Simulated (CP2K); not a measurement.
**PM3 run of C3H6BClO (SMILES CC1BC1(O)Cl)**

Aim: the vertical electron affinity of C3H6BClO at PM3, from 2 runs. 

Program for the calculation: CP2K 2026.2.

5 further runs of the same task are left out: 1 that didn't finish, 4 set aside as unsound or not needed.

### Step 1. The molecule

C3H6BClO: 12 atoms, total charge 0, spin state singlet. SMILES: `CC1BC1(O)Cl`. The shape comes from a force field and isn't a relaxed structure. This is one conformer, not always the lowest.

Bond lengths: C1–C2 1.529 Å, C2–B3 1.602 Å, C2–C4 1.428 Å, B3–C4 1.524 Å, C4–O5 1.468 Å, C4–Cl6 1.795 Å, C1–H7 1.075 Å, C1–H8 1.112 Å, C1–H9 1.160 Å, C2–H10 1.115 Å, B3–H11 1.212 Å, O5–H12 0.975 Å. Some angles: C1–C2–B3 111.6°, C1–C2–C4 120.3°, B3–C2–C4 60.1°, C2–B3–C4 54.3°, C2–C4–B3 65.6°, C2–C4–O5 115.5°, C2–C4–Cl6 120.8°, B3–C4–O5 112.3°, B3–C4–Cl6 118.6°, O5–C4–Cl6 114.9°.

### Step 2. Energy and forces at PM3

File molecule.pdb:

```
HETATM    1 C    MOL A   1       0.158  -0.322  -1.433  1.00  0.00           C
HETATM    2 C    MOL A   1       0.472   0.474  -0.166  1.00  0.00           C
HETATM    3 B    MOL A   1       0.998  -0.476   1.012  1.00  0.00           B
HETATM    4 C    MOL A   1      -0.317   0.295   1.011  1.00  0.00           C
HETATM    5 O    MOL A   1      -1.480  -0.588   0.864  1.00  0.00           O
HETATM    6 Cl   MOL A   1      -0.529   1.634   2.187  1.00  0.00          CL
HETATM    7 H    MOL A   1      -0.222  -1.310  -1.246  1.00  0.00           H
HETATM    8 H    MOL A   1       1.043  -0.318  -2.107  1.00  0.00           H
HETATM    9 H    MOL A   1      -0.681   0.298  -1.940  1.00  0.00           H
HETATM   10 H    MOL A   1       1.003   1.452  -0.229  1.00  0.00           H
HETATM   11 H    MOL A   1       1.832  -1.180   1.539  1.00  0.00           H
HETATM   12 H    MOL A   1      -2.199  -0.013   0.542  1.00  0.00           H
END
```

File qs.inp:

```
&GLOBAL
   PROJECT qs
   RUN_TYPE ENERGY_FORCE
   PRINT_LEVEL MEDIUM
&END GLOBAL
&FORCE_EVAL
   METHOD QUICKSTEP
   &DFT
      CHARGE 0
      MULTIPLICITY 1
      &QS
         METHOD PM3
         EPS_DEFAULT 1.0E-10
         &SE
            &COULOMB
               CUTOFF [angstrom] 50
               RC_RANGE [angstrom] 0
            &END COULOMB
            &EXCHANGE
               CUTOFF [angstrom] 50
               RC_RANGE [angstrom] 0
            &END EXCHANGE
         &END SE
      &END QS
      # cluster boundary conditions
      &POISSON
         PERIODIC NONE
         POISSON_SOLVER ANALYTIC
      &END POISSON
      &SCF
         SCF_GUESS ATOMIC
         EPS_SCF 1.0E-07
         MAX_SCF 80
         ADDED_MOS 4
         &DIAGONALIZATION
            ALGORITHM STANDARD
         &END DIAGONALIZATION
         &MIXING
            METHOD DIRECT_P_MIXING
            ALPHA 0.4
         &END MIXING
      &END SCF
      # extra output
      &PRINT
         &MOMENTS
            PERIODIC F
            REFERENCE COM
            MAX_MOMENT 1
         &END MOMENTS
         &MO ON
            ENERGIES T
            OCCUPATION_NUMBERS T
            NDIGITS 6
            &EACH
               QS_SCF 0
            &END EACH
            ADD_LAST NUMERIC
         &END MO
         &HIRSHFELD OFF
         &END HIRSHFELD
      &END PRINT
   &END DFT
   &SUBSYS
      # vacuum box
      &CELL
         ABC [angstrom] 12 10.9 12.3
         PERIODIC NONE
      &END CELL
      &TOPOLOGY
         COORD_FILE_NAME molecule.pdb
         COORD_FILE_FORMAT PDB
         CONN_FILE_FORMAT OFF
         &CENTER_COORDINATES
         &END CENTER_COORDINATES
      &END TOPOLOGY
   &END SUBSYS
   # extra output
   &PRINT
      &FORCES ON
      &END FORCES
   &END PRINT
&END FORCE_EVAL
```

Command:

```console
$ OMP_NUM_THREADS=1 cp2k.psmp -i qs.inp > qs.out 2>&1
```

The log of the run:

```text
CP2K| version string:                                       CP2K version 2026.2
[...]
 GLOBAL| Method name                                                        CP2K
[...]
 GLOBAL| Run type                                                   ENERGY_FORCE
[...]
                             - Atoms:                                         12
[...]
                             - Spherical basis functions:                     30
[...]
 Number of electrons:                                                         34
[...]
     1 P_Mix/Diag. 0.40E+00    0.0     0.75504024       -32.9484653567 -3.29E+01
[...]
    25 DIIS/Diag.  0.44E-07    0.0     0.00000008       -40.9832145498 -2.84E-14
  *** SCF run converged in    25 steps ***
  Core-core repulsion energy [eV]:                           2779.27181387747669
  Core Hamiltonian energy [eV]:                             -1706.30983605281949
  Two-electron integral energy [eV]:                        -4376.34392123012822
  Electronic energy [eV]:                                   -3894.48179666788337
  Total energy [eV]:                                        -1115.20998279040668
  Atomic reference energy [eV]:                              1114.28863258057027
  Heat of formation [kcal/mol]:                               -21.24684226724994
[...]
 SE_DIPOLE| Moment [Debye]          0.11969992      -0.85834148       1.68043972
 SE_DIPOLE| Derivative [a.u.]       0.00000000       0.00000000       0.00000000
 ENERGY| Total FORCE_EVAL ( QS ) energy [hartree]            -40.983214549807236
 FORCES| Atomic forces [hartree/bohr]
 FORCES|   Atom     x               y               z               |f|
 FORCES|      1 -1.08979091E-02  6.30445309E-02 -4.89430631E-03   6.41664362E-02
 FORCES|      2  3.79798052E-02 -1.35874731E-02 -2.45805974E-02   4.72365409E-02
 FORCES|      3  2.58757471E-02 -8.04450736E-03  1.32678207E-03   2.71298495E-02
 FORCES|      4 -8.78944006E-02 -2.52225439E-02  2.65899229E-02   9.52293357E-02
 FORCES|      5  1.59112140E-02  5.08351687E-02  9.19801160E-03   5.40553839E-02
 FORCES|      6 -1.15175027E-03 -1.59693181E-02 -1.53680253E-02   2.21928333E-02
 FORCES|      7 -2.46183440E-04 -1.12250846E-02  8.35045617E-04   1.12587935E-02
 FORCES|      8 -1.09135915E-02 -4.03655970E-03  7.27770983E-03   1.37246258E-02
 FORCES|      9  2.33279692E-02 -2.24877968E-02  7.55096105E-03   3.32702895E-02
 FORCES|     10 -3.91249582E-03 -7.71226196E-03 -9.57074139E-03   1.28990581E-02
 FORCES|     11 -9.61262937E-03  8.25256697E-03 -7.54640442E-03   1.47463800E-02
 FORCES|     12  2.15342247E-02 -1.38467209E-02  9.18164173E-03   2.71984753E-02
 FORCES| Sum    -3.05311332E-16 -9.71445147E-16 -1.88737914E-15
[...]
```

Run time: 0.3 s. Hardware: 1 thread of Arm Neoverse V1, shared host.

### Step 3. The doublet anion, same level

molecule.pdb is that of step 2.

File molecule.inp:

```
&GLOBAL
 PROJECT_NAME molecule
 RUN_TYPE ENERGY_FORCE
 PRINT_LEVEL MEDIUM
&END GLOBAL

&FORCE_EVAL
 METHOD QS
 &DFT
  CHARGE -1
  MULTIPLICITY 2
  SPIN_POLARIZED T
  &QS
   METHOD PM3
   EPS_DEFAULT 1.0E-10
   &SE
    &COULOMB
     CUTOFF [angstrom] 50
     RC_RANGE [angstrom] 0
    &END COULOMB
    &EXCHANGE
     CUTOFF [angstrom] 50
     RC_RANGE [angstrom] 0
    &END EXCHANGE
   &END SE
  &END QS
  &POISSON
   PERIODIC NONE
   POISSON_SOLVER ANALYTIC
  &END POISSON
  &SCF
   SCF_GUESS ATOMIC
   EPS_SCF 1.0E-07
   MAX_SCF 80
   ADDED_MOS 4
   &DIAGONALIZATION
    ALGORITHM STANDARD
   &END DIAGONALIZATION
   &MIXING
    METHOD DIRECT_P_MIXING
    ALPHA 0.4
   &END MIXING
  &END SCF
  &PRINT
   &MOMENTS
    PERIODIC F
    REFERENCE COM
    MAX_MOMENT 1
   &END MOMENTS
   &MO ON
    ENERGIES T
    OCCUPATION_NUMBERS T
    NDIGITS 6
    &EACH
     QS_SCF 0
    &END EACH
    ADD_LAST NUMERIC
   &END MO
   &HIRSHFELD OFF
   &END HIRSHFELD
  &END PRINT
 &END DFT
 &SUBSYS
  &CELL
   ABC [angstrom] 12 10.9 12.3
   PERIODIC NONE
  &END CELL
  &TOPOLOGY
   COORD_FILE_NAME molecule.pdb
   COORD_FILE_FORMAT PDB
   CONN_FILE_FORMAT OFF
   &CENTER_COORDINATES
   &END CENTER_COORDINATES
  &END TOPOLOGY
 &END SUBSYS
 &PRINT
  &FORCES ON
  &END FORCES
 &END PRINT
&END FORCE_EVAL
```

Command:

```console
$ OMP_NUM_THREADS=1 cp2k.psmp -i molecule.inp > molecule.out 2>&1
```

The log of the run:

```text
CP2K| version string:                                       CP2K version 2026.2
[...]
 GLOBAL| Method name                                                        CP2K
[...]
 GLOBAL| Run type                                                   ENERGY_FORCE
[...]
                             - Atoms:                                         12
[...]
                             - Spherical basis functions:                     30
[...]
 Number of electrons:                                                         18
[...]
     1 P_Mix/Diag. 0.40E+00    0.0     0.38021424       -33.1982651856 -3.32E+01
[...]
    43 DIIS/Diag.  0.62E-07    0.0     0.00000007       -41.0023242779  0.00E+00
  *** SCF run converged in    43 steps ***
  Core-core repulsion energy [eV]:                           2779.27181387747669
  Core Hamiltonian energy [eV]:                             -1732.13969844576218
  Two-electron integral energy [eV]:                        -4325.72420073695685
  Electronic energy [eV]:                                   -3895.00179881424037
  Total energy [eV]:                                        -1115.72998493676369
  Atomic reference energy [eV]:                              1114.28863258057027
  Heat of formation [kcal/mol]:                               -33.23837758609016
[...]
 SE_DIPOLE| Moment [Debye]          3.92959259      -2.89186066       2.60898960
 SE_DIPOLE| Derivative [a.u.]       0.00000000       0.00000000       0.00000000
 ENERGY| Total FORCE_EVAL ( QS ) energy [hartree]            -41.002324277893869
 FORCES| Atomic forces [hartree/bohr]
 FORCES|   Atom     x               y               z               |f|
 FORCES|      1 -8.60120749E-03  6.39738347E-02 -2.01741992E-03   6.45809746E-02
 FORCES|      2  2.50642137E-02 -4.77519933E-03 -2.66692648E-02   3.69089016E-02
 FORCES|      3  1.69265490E-02 -1.31825208E-03  5.06493403E-03   1.77172065E-02
 FORCES|      4 -5.60281103E-02 -6.22981960E-02  4.39337791E-03   8.39018244E-02
 FORCES|      5  8.98448447E-03  5.35371894E-02  1.01263470E-02   5.52222285E-02
 FORCES|      6 -8.94669579E-03  7.14583680E-03  1.24659698E-03   1.15178276E-02
 FORCES|      7  3.34738840E-04 -1.06400965E-02  1.14253717E-03   1.07064978E-02
 FORCES|      8 -1.11993028E-02 -4.40440383E-03  6.76503760E-03   1.38053935E-02
 FORCES|      9  2.21873130E-02 -2.24209087E-02  5.69425533E-03   3.20530583E-02
 FORCES|     10 -3.30922616E-03 -1.00224776E-02 -9.01591283E-03   1.38812002E-02
 FORCES|     11 -6.79874357E-03  4.28668979E-03 -5.68902172E-03   9.84700927E-03
 FORCES|     12  2.13859873E-02 -1.30640166E-02  8.95853318E-03   2.66136112E-02
 FORCES| Sum    -1.08246745E-15  5.55111512E-17 -1.52655666E-15
[...]
```

It took 0.38 s on 1 thread of Arm Neoverse V1, shared host.

### Step 4. Outcome

At PM3:

| quantity | value |
| --- | --- |
| singlet C3H6BClO: total energy | -40.98321 Eh |
| singlet C3H6BClO: dipole moment | 1.89 D |
| singlet C3H6BClO: HOMO energy | -10.27 eV |
| singlet C3H6BClO: LUMO energy | 0.01 eV |
| singlet C3H6BClO: HOMO–LUMO gap | 10.28 eV |
| singlet C3H6BClO: heat of formation at this unrelaxed shape | -21.2 kcal/mol |
| singlet C3H6BClO: largest force on an atom | 4.897 eV/Å |
| doublet anion: total energy | -41.00232 Eh |
| doublet anion: HOMO energy (highest over α and β) | -1.24 eV |
| doublet anion: LUMO energy (lowest over α and β) | 4.67 eV |
| doublet anion: heat of formation at this unrelaxed shape | -33.2 kcal/mol |
| doublet anion: largest force on an atom | 4.314 eV/Å |
| vertical electron affinity (to the doublet anion) | 0.520 eV |

What this shows: At fixed nuclei the extra electron is bound by 0.52 eV (50.2 kJ/mol). The largest force (singlet C3H6BClO) is 4.90 eV/Å: the shape isn't a stationary point for this species at this level. A minimal valence basis can't be trusted even for the sign of an electron affinity.
